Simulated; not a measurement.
# Tl2Hg: a trial structure relaxed, part 2 of 2

Where does Tl2Hg go from the start given, cubic Laves (C15) type (Fd-3m, No. 227)?

DFT PBE, scalar-relativistic, plane waves, PAW. Earlier steps stand in the parts before.

### Step 4. The relaxation

Contents of input.yaml:

```yaml
crystal:
  lattice:
    - [0.0, 4.6182433504, 4.6182433504]
    - [4.6182433504, 0.0, 4.6182433504]
    - [4.6182433504, 4.6182433504, 0.0]
  atoms:
    - { symbol: Tl, position: [0.125, 0.125, 0.125] }
    - { symbol: Tl, position: [0.625, 0.125, 0.125] }
    - { symbol: Tl, position: [0.125, 0.125, 0.625] }
    - { symbol: Tl, position: [0.125, 0.625, 0.125] }
    - { symbol: Hg, position: [0.5, 0.5, 0.5] }
    - { symbol: Hg, position: [0.75, 0.75, 0.75] }
basis:
  ecutwfc: 420
kpoints:
  mp_grid: { grid: [8, 8, 8] }
hamiltonian:
  xc: pbe
scf:
  occupations: { method: gaussian, width: 0.1 }
output:
  forces: true
  stress: true
  eigenvalues: true
relax:
  adjacent_minimum: "off"
  f_tol: 0.01
  max_steps: 80
  cell: { stress_tol: 0.05 }
```

Launch:

```console
dft run input.yaml --threads 1 --pin off --max-ram 2560MiB --backend cpu --events-out ev --progress --plain --runs-dir out
```

Output:

```text
Warning: RAYON_NUM_THREADS=1 ignored (pool sized by the plan → 1); use --threads N
Engine: dft, aarch64-unknown-linux-gnu
Pseudopotentials: kind: paw
Pseudopotential: Tl, paw, valence charge 13, recommended cutoff 420 eV (normal), Tl.paw
Pseudopotential: Hg, paw, valence charge 20, recommended cutoff 420 eV (normal), Hg.paw
Functional definition: PBE
  parameter kappa = 0.804
  parameter beta = 0.06672455060314922
  exchange = pbe_x(kappa = kappa, mu = beta*pi^2/3)
  correlation = pbe_c(beta = beta)
Crystal: 6 atoms, lattice volume = 196.997 Å³
Basis set: ecut = 420 eV, 3839 PW (Γ), exchange–correlation on 90×90×90 points (8 copies of the dense FFT grid, shifted against one another)
Bands: 56, of which v1, the nominal top of the filled ones, is band 46 counted from 1 (45 counted from 0)
Symmetry: 48 space group operations
Space group: Fd-3m (ITA 227), of the structure as read, at distance tolerance 5.8e-5 Å
k-points: 29 of 512
Non-local potential: Tl, projectors of the file, l = 0: 2, l = 1: 2, l = 2: 2, l = 3: 1
Non-local potential: Hg, projectors of the file, l = 0: 3, l = 1: 2, l = 2: 2, l = 3: 1
PAW form: soft (Blöchl's): semilocal exchange-correlation on the pseudo side does not see the compensation charge
PAW one-centre angular grid: Tl, 590 points (default); XC on 64 Gauss nodes
PAW one-centre angular grid: Hg, 590 points (default); XC on 64 Gauss nodes
Initial density: superposition of atomic densities (neutral atoms: chi_scale 0, normalization atom), corrected by the library's trained network
Initial wavefunctions: pseudopotential atomic-orbital guess
Functional: x = pbe(κ = 0.804, μ = 0.2195149727645171), c = pbe(β = 0.06672455060314922)
SCF iter   1: F=—  HF=-73402.828217 eV  |F-HF|=—  |Δ(HF+E_count)|=         —  Δρ=1.03e-3  dr2=3.49e-3  ethr=1.77e-3  ⟨swp⟩=6.6  Hψ=5749  notcnv=0  defer=9
preconditioner: auto → Kerker (q_TF=auto, 2.403 Å⁻¹)  [metal: Δε(μ)=0.009 eV  Ē_g=11.619 eV  σ=0.100 eV  W_gap=0.05  n_scr=58 (ndim 8)  ℏωp=23.1 eV  f_vac=0.000  D(μ)=3.25/eV (n_scr^D=14)]
SCF iter   2: F=—  HF=-73402.831892 eV  |F-HF|=—  |Δ(HF+E_count)|=   3.68e-3  Δρ=5.76e-4  dr2=1.80e-3  ethr=3.80e-6  ⟨swp⟩=2.1  Hψ=2981  notcnv=0  defer=14
SCF iter   3: F=—  HF=-73402.831800 eV  |F-HF|=—  |Δ(HF+E_count)|=   9.16e-5  Δρ=2.05e-4  dr2=3.12e-4  ethr=1.96e-6  ⟨swp⟩=2.0  Hψ=1873  notcnv=0  defer=14
SCF iter   4: F=—  HF=-73402.831757 eV  |F-HF|=—  |Δ(HF+E_count)|=   4.37e-5  Δρ=9.14e-5  dr2=3.93e-5  ethr=3.39e-7  ⟨swp⟩=2.3  Hψ=2010  notcnv=0  defer=14
SCF iter   5: F=—  HF=-73402.831877 eV  |F-HF|=—  |Δ(HF+E_count)|=   1.20e-4  Δρ=2.50e-5  dr2=3.25e-6  ethr=4.27e-8  ⟨swp⟩=2.2  Hψ=2673  notcnv=0  defer=14
SCF iter   6: F=—  HF=-73402.831877 eV  |F-HF|=—  |Δ(HF+E_count)|=   2.59e-7  Δρ=8.89e-6  dr2=1.72e-7  ethr=3.53e-9  ⟨swp⟩=2.0  Hψ=2054  notcnv=0  defer=14
SCF iter   7: F=-73402.831877 eV  HF=-73402.831877 eV  |F-HF|=5.11e-9  |Δ(HF+E_count)|=   1.49e-7  Δρ=2.32e-6  dr2=1.29e-8  ethr=1.09e-10  ⟨swp⟩=8.9  Hψ=6253  notcnv=0
SCF 1 converged in 7 iterations: F = -73402.831877 eV  dr2 = 1.29e-8
relax step   1: F+E_penalty+E_count = -73402.83187715 eV  Δ(F+E_penalty+E_count) = +0.000e0 eV  max|allowed force component| = 1.156e-18 eV/Å  Δτ_max = 0.0000 Å  P = +0.168 GPa  Ω = 196.997 Å³  (7 SCF iters, dr2 threshold 1.00e-7 eV, accepted)
Crystal: 6 atoms, lattice volume = 197.889 Å³
Initial density: handed on by an earlier stage of this run
Initial wavefunctions: those handed on with the density
iter 1 solved again at ethr=1.38e-7 eV; its pass at ethr=3.10e-3 eV (dr2=1.27e-4 eV) is discarded
SCF iter   1: F=—  HF=-73402.832259 eV  |F-HF|=—  |Δ(HF+E_count)|=         —  Δρ=1.61e-4  dr2=1.57e-4  ethr=1.38e-7  ⟨swp⟩=2.0  Hψ=6814  notcnv=0
preconditioner: auto → Kerker (q_TF=auto, 2.401 Å⁻¹)  [metal: Δε(μ)=0.006 eV  Ē_g=11.606 eV  σ=0.100 eV  W_gap=0.04  n_scr=58 (ndim 8)  ℏωp=23.0 eV  f_vac=0.000  D(μ)=3.27/eV (n_scr^D=14)]
SCF iter   2: F=—  HF=-73402.832248 eV  |F-HF|=—  |Δ(HF+E_count)|=   1.11e-5  Δρ=8.72e-5  dr2=6.37e-5  ethr=1.38e-7  ⟨swp⟩=2.0  Hψ=1863  notcnv=0
SCF iter   3: F=—  HF=-73402.832332 eV  |F-HF|=—  |Δ(HF+E_count)|=   8.44e-5  Δρ=3.04e-5  dr2=9.11e-6  ethr=6.92e-8  ⟨swp⟩=2.0  Hψ=1930  notcnv=0
SCF iter   4: F=—  HF=-73402.832330 eV  |F-HF|=—  |Δ(HF+E_count)|=   2.77e-6  Δρ=1.05e-5  dr2=4.68e-7  ethr=9.90e-9  ⟨swp⟩=2.0  Hψ=1962  notcnv=0
SCF iter   5: F=-73402.832330 eV  HF=-73402.832330 eV  |F-HF|=9.52e-9  |Δ(HF+E_count)|=   6.34e-8  Δρ=4.27e-6  dr2=4.82e-8  ethr=7.66e-11  ⟨swp⟩=5.4  Hψ=5717  notcnv=0
SCF 2 converged in 5 iterations: F = -73402.832330 eV  dr2 = 4.82e-8
relax step   2: F+E_penalty+E_count = -73402.83232953 eV  Δ(F+E_penalty+E_count) = -4.524e-4 eV  max|allowed force component| = 1.041e-17 eV/Å  Δτ_max = 0.0000 Å  P = +0.077 GPa  Ω = 197.889 Å³  energy of the carried Pulay correction = -2.288e-4 eV  (5 SCF iters, dr2 threshold 7.05e-8 eV, accepted)
Crystal: 6 atoms, lattice volume = 198.658 Å³
iter 1 solved again at ethr=1.03e-7 eV; its pass at ethr=3.10e-3 eV (dr2=9.52e-5 eV) is discarded
SCF iter   1: F=—  HF=-73402.832243 eV  |F-HF|=—  |Δ(HF+E_count)|=         —  Δρ=1.40e-4  dr2=1.18e-4  ethr=1.03e-7  ⟨swp⟩=2.0  Hψ=6754  notcnv=0
preconditioner: auto → Kerker (q_TF=auto, 2.400 Å⁻¹)  [metal: Δε(μ)=0.005 eV  Ē_g=11.594 eV  σ=0.100 eV  W_gap=0.03  n_scr=58 (ndim 8)  ℏωp=23.0 eV  f_vac=0.000  D(μ)=3.27/eV (n_scr^D=14)]
SCF iter   2: F=—  HF=-73402.832243 eV  |F-HF|=—  |Δ(HF+E_count)|=   6.73e-7  Δρ=7.47e-5  dr2=4.79e-5  ethr=1.03e-7  ⟨swp⟩=2.0  Hψ=1873  notcnv=0
SCF iter   3: F=—  HF=-73402.832230 eV  |F-HF|=—  |Δ(HF+E_count)|=   1.23e-5  Δρ=2.65e-5  dr2=7.06e-6  ethr=5.21e-8  ⟨swp⟩=2.0  Hψ=1930  notcnv=0
SCF iter   4: F=—  HF=-73402.832322 eV  |F-HF|=—  |Δ(HF+E_count)|=   9.21e-5  Δρ=8.99e-6  dr2=3.54e-7  ethr=7.67e-9  ⟨swp⟩=2.0  Hψ=1962  notcnv=0
SCF iter   5: F=—  HF=-73402.832322 eV  |F-HF|=—  |Δ(HF+E_count)|=   4.61e-8  Δρ=3.77e-6  dr2=3.60e-8  ethr=3.85e-10  ⟨swp⟩=2.0  Hψ=2129  notcnv=0
SCF iter   6: F=-73402.832322 eV  HF=-73402.832322 eV  |F-HF|=5.68e-10  |Δ(HF+E_count)|=   4.09e-9  Δρ=9.19e-7  dr2=2.08e-9  ethr=1.63e-11  ⟨swp⟩=4.2  Hψ=5042  notcnv=0
SCF 3 converged in 6 iterations: F = -73402.832322 eV  dr2 = 2.08e-9
relax step   3: F+E_penalty+E_count = -73402.83232237 eV  Δ(F+E_penalty+E_count) = +7.159e-6 eV  max|allowed force component| = 7.421e-18 eV/Å  Δτ_max = 0.0000 Å  P = +0.002 GPa  Ω = 198.658 Å³  energy of the carried Pulay correction = -4.247e-4 eV  (6 SCF iters, dr2 threshold 1.50e-8 eV, accepted)
Initial wavefunctions: pseudopotential atomic-orbital guess (no wavefunctions were taken with the density)
iter 1 solved again at ethr=5.99e-8 eV; its pass at ethr=3.10e-3 eV (dr2=5.52e-5 eV) is discarded
SCF iter   1: F=—  HF=-73402.832533 eV  |F-HF|=—  |Δ(HF+E_count)|=         —  Δρ=6.38e-5  dr2=2.68e-7  ethr=5.99e-8  ⟨swp⟩=3.3  Hψ=10211  notcnv=0
preconditioner: auto → Kerker (q_TF=auto, 2.400 Å⁻¹)  [metal: Δε(μ)=0.005 eV  Ē_g=11.593 eV  σ=0.100 eV  W_gap=0.03  n_scr=58 (ndim 8)  ℏωp=23.0 eV  f_vac=0.000  D(μ)=3.28/eV (n_scr^D=14)]
SCF iter   2: F=—  HF=-73402.832732 eV  |F-HF|=—  |Δ(HF+E_count)|=   1.99e-4  Δρ=3.23e-5  dr2=6.35e-8  ethr=2.92e-10  ⟨swp⟩=2.4  Hψ=2563  notcnv=0
SCF iter   3: F=—  HF=-73402.832761 eV  |F-HF|=—  |Δ(HF+E_count)|=   2.88e-5  Δρ=2.04e-6  dr2=6.43e-10  ethr=6.91e-11  ⟨swp⟩=2.0  Hψ=2154  notcnv=0
SCF iter   4: F=-73402.832761 eV  HF=-73402.832761 eV  |F-HF|=3.78e-10  |Δ(HF+E_count)|=   9.79e-8  Δρ=1.92e-7  dr2=5.31e-11  ethr=1.00e-12  ⟨swp⟩=6.2  Hψ=6488  notcnv=0
SCF 4 converged in 4 iterations: F = -73402.832761 eV  dr2 = 5.31e-11
relax step   4: F+E_penalty+E_count = -73402.83276113 eV  Δ(F+E_penalty+E_count) = -4.388e-4 eV  max|allowed force component| = 1.118e-17 eV/Å  Δτ_max = 0.0000 Å  P = +0.001 GPa  Ω = 198.658 Å³  stress off target by 9.40e-4 GPa  SCF on the basis re-selected at this cell (its energy is not comparable with the rows above)  (4 SCF iters)
basis re-selected at this cell: Δ(F+E_penalty+E_count) = -4.388e-4 eV, ΔP = -0.001 GPa vs the last step (what re-selecting the basis moved, of the pressure what is left beyond the Pulay correction that the steps carried, after the strain that the cell walked since its last selection, with what the two solves' SCF thresholds leave and, on support functions, any second-order correction that the steps lacked; it is no measure of the basis error at this ecutwfc). This SCF's stress stands 9.40e-4 GPa from its target on what of the cell is left free (relax.cell.stress_tol is 5.00e-2 GPa) and its largest allowed force component is 1.12e-17 eV/Å (relax.f_tol is 1.00e-2 eV/Å): within both
SCF converged after 4 iterations
Free energy (F): -73402.832761 eV
Harris-Foulkes:  -73402.832761 eV  (|F-HF|=3.78e-10)
Internal energy: -73402.816373 eV  (E = F + TS)
E sigma→0 (E₀):  -73402.824567 eV
Entropy (-TS):   -0.016388 eV (-2.731 meV/atom)
Fermi energy:    8.894980 eV
--- Per-component energies (eV) ---
  E_band       = -1049.392767
  E_kinetic    = 2540.793054
  E_local      = -10214.188863  (includes V_loc(G=0)·N_el)
  E_nonlocal   = 1414.117986
  E_hartree    = 4139.038377
  E_xc         = -1361.927079
  E_vxc        = -1090.109123  (∫ρ·V_xc dr)
  E_paw        = -60546.888065  (= ΣΔE_a)
  E_vpaw       = -1978.084574  (= ΣTr[D̂ρ^β])
  E_aug_tail   = 0.001988  (compensation charges beyond the density's cutoff)
  E_ewald      = -9373.763770
  E_smearing   = -0.016388  (= −TS)
  E_closure    = 0.000000  (closes the sum)
  Σ components = -73402.832761   (vs F -73402.832761, Δ=0.00e0)
--- Forces (eV/Å), atoms counted from 1 ---
  atom   1  Tl    -0.00000000    -0.00000000    -0.00000000
  atom   2  Tl     0.00000000     0.00000000    -0.00000000
  atom   3  Tl    -0.00000000     0.00000000    -0.00000000
  atom   4  Tl     0.00000000     0.00000000    -0.00000000
  atom   5  Hg     0.00000000    -0.00000000     0.00000000
  atom   6  Hg    -0.00000000     0.00000000    -0.00000000
  max |Σ_I F_I| component: 5.78e-18 eV/Å
--- Stress (GPa, compression-positive) ---
        0.000940      -0.000000      -0.000000
       -0.000000       0.000940      -0.000000
       -0.000000      -0.000000       0.000940
  P = ⅓ Tr σ = 0.0009 GPa (0.009 kbar)
--- Band table (eV; the first three rows and the last of 29) ---
  k-point 0: bands = ["-105.5612", "-105.5612", "-54.0060", "-54.0060", "-54.0060", "-54.0056", "-54.0056", "-54.0056", "-3.3858", "-3.1057", "-3.1057", "-3.1057", "-3.0579", "-3.0579", "-2.7994", "-2.7994", "-2.7994", "-2.5511", "-2.5511", "-2.5511", "-2.5212", "-2.5212", "-2.4409", "-2.4409", "-2.4409", "-2.2141", "-2.2141", "-2.2141", "-0.1353", "2.4546", "2.4546", "2.4721", "2.4721", "2.4721", "2.6126", "2.6126", "2.6126", "2.6586", "2.6586", "4.6979", "4.6979", "4.6979", "5.6497", "5.7989", "7.1886", "7.7974", "7.7974", "7.7974", "9.8380", "9.8380", "10.9638", "10.9638", "10.9638", "15.1455", "15.1455", "15.1455"]
  k-point 1: bands = ["-105.5612", "-105.5612", "-54.0060", "-54.0060", "-54.0060", "-54.0057", "-54.0056", "-54.0056", "-3.3611", "-3.0978", "-3.0902", "-3.0902", "-3.0423", "-3.0423", "-2.7993", "-2.7915", "-2.7915", "-2.5583", "-2.5583", "-2.5514", "-2.5258", "-2.5258", "-2.4685", "-2.4426", "-2.4426", "-2.2456", "-2.2456", "-2.2141", "-0.0639", "2.4352", "2.4352", "2.4668", "2.4934", "2.4934", "2.5951", "2.6074", "2.6074", "2.6609", "2.6609", "4.1039", "4.6565", "4.6565", "5.5028", "6.2477", "7.1232", "7.9194", "7.9194", "8.2917", "9.5596", "9.5596", "11.3647", "11.4867", "11.4867", "14.4820", "14.8395", "14.8395"]
  k-point 2: bands = ["-105.5612", "-105.5612", "-54.0060", "-54.0060", "-54.0060", "-54.0057", "-54.0056", "-54.0056", "-3.3007", "-3.0716", "-3.0716", "-3.0692", "-2.9740", "-2.9740", "-2.7988", "-2.7677", "-2.7677", "-2.5856", "-2.5856", "-2.5519", "-2.5458", "-2.5327", "-2.5327", "-2.4502", "-2.4502", "-2.3288", "-2.3288", "-2.2141", "0.1457", "2.4204", "2.4204", "2.4281", "2.5047", "2.5047", "2.5212", "2.6031", "2.6031", "2.6662", "2.6662", "3.2885", "4.5719", "4.5719", "5.2592", "6.4775", "7.3291", "8.0668", "8.0668", "9.4794", "9.4794", "9.5520", "12.2603", "12.4420", "12.4420", "13.3642", "13.6903", "13.6903"]
  k-point 28: bands = ["-105.5612", "-105.5612", "-54.0060", "-54.0060", "-54.0058", "-54.0058", "-54.0056", "-54.0056", "-3.0022", "-3.0022", "-3.0012", "-3.0012", "-2.7923", "-2.7923", "-2.7861", "-2.7861", "-2.6924", "-2.6924", "-2.6523", "-2.6523", "-2.6200", "-2.6200", "-2.5501", "-2.5501", "-2.4561", "-2.4561", "-2.4189", "-2.4189", "1.2890", "1.2890", "2.5103", "2.5103", "2.5234", "2.5234", "2.5807", "2.5807", "2.6607", "2.6607", "2.7261", "2.7261", "3.4838", "3.4838", "5.7758", "5.7758", "8.4002", "8.4002", "10.9017", "10.9017", "11.0425", "11.0425", "11.3619", "11.3619", "12.9215", "12.9215", "14.3717", "14.3717"]
--- Relaxed structure (3 steps of the walk, 3 accepted, 1 SCFs on fresh bases) ---
  F+E_penalty+E_count = -73402.83276113 eV   max|allowed force component| = 1.118e-17 eV/Å   (the final SCF, on the basis selected at the relaxed cell)
  cell:  # Å, volume = 198.6575 Å³
    - [-7.061867176841232e-34, 4.631180320888686, 4.631180320888686]
    - [4.631180320888686, -4.585834829606031e-34, 4.631180320888686]
    - [4.631180320888686, 4.631180320888686, 2.1098024823708303e-34]
  atoms:
    - { symbol: Tl, position: [0.125, 0.125, 0.125] }
    - { symbol: Tl, position: [0.6250000000000001, 0.125, 0.12499999999999994] }
    - { symbol: Tl, position: [0.125, 0.125, 0.6250000000000001] }
    - { symbol: Tl, position: [0.125, 0.6250000000000001, 0.12499999999999994] }
    - { symbol: Hg, position: [0.5, 0.5, 0.5] }
    - { symbol: Hg, position: [0.7500000000000001, 0.7500000000000001, 0.7500000000000001] }
```

It took 56 s on 1 thread of Arm Neoverse V2, shared host; peak memory 0.55 GiB.

Step by step:

```
step  energy from step 1 (eV/cell)  largest force component (eV/Å)  pressure (GPa)  volume (Å³)
   1                        0.0000                          0.0000            0.17       197.00
   2                       -0.0005                          0.0000            0.08       197.89
   3                       -0.0004                          0.0000            0.00       198.66
   4                       -0.0009                          0.0000            0.00       198.66
```

Step 1 is the start. Step 4 repeats the geometry before it on a plane-wave basis chosen anew for that cell, so its energy need not be comparable with the rows above.

Lengths and angles in the start's conventional setting:

|  | before | after | change |
| --- | --- | --- | --- |
| a (Å) | 9.236 | 9.262 | +0.3 % |
| b (Å) | 9.236 | 9.262 | +0.3 % |
| c (Å) | 9.236 | 9.262 | +0.3 % |
| volume (Å³/atom) | 32.83 | 33.11 | +0.8 % |
| shortest distance (Å) | 3.266 | 3.275 | +0.3 % |
| space group (0.01 Å) | Fd-3m | Fd-3m | same |

Forces and stress were held to the start's 48 operations: a distortion of lower symmetry was not tested.

### Step 5. Results

The summary covers parts 1 to 2. Changes of volume or cell count from the first structure of part 1.

Formation energies count from the elements, computed with the same settings in runs not shown here.

| quantity | value |
| --- | --- |
| cell (conventional) | a = 9.262 Å, b = 9.262 Å, c = 9.262 Å, α = 90.00°, β = 90.00°, γ = 90.00° |
| space group | Fd-3m (No. 227) |
| volume | 33.11 Å³/atom |
| gap on the mesh | none (metal) |
| formation energy from the elements | +0.111 eV/atom |

The space group stayed Fd-3m, and from the first guess the volume went from 27.99 to 33.11 Å³/atom. The formation energy of +0.11 eV/atom is positive, so the elements lie lower than this structure; another structure of the compound can lie lower. The runs treat Hg, Tl without spin-orbit coupling.
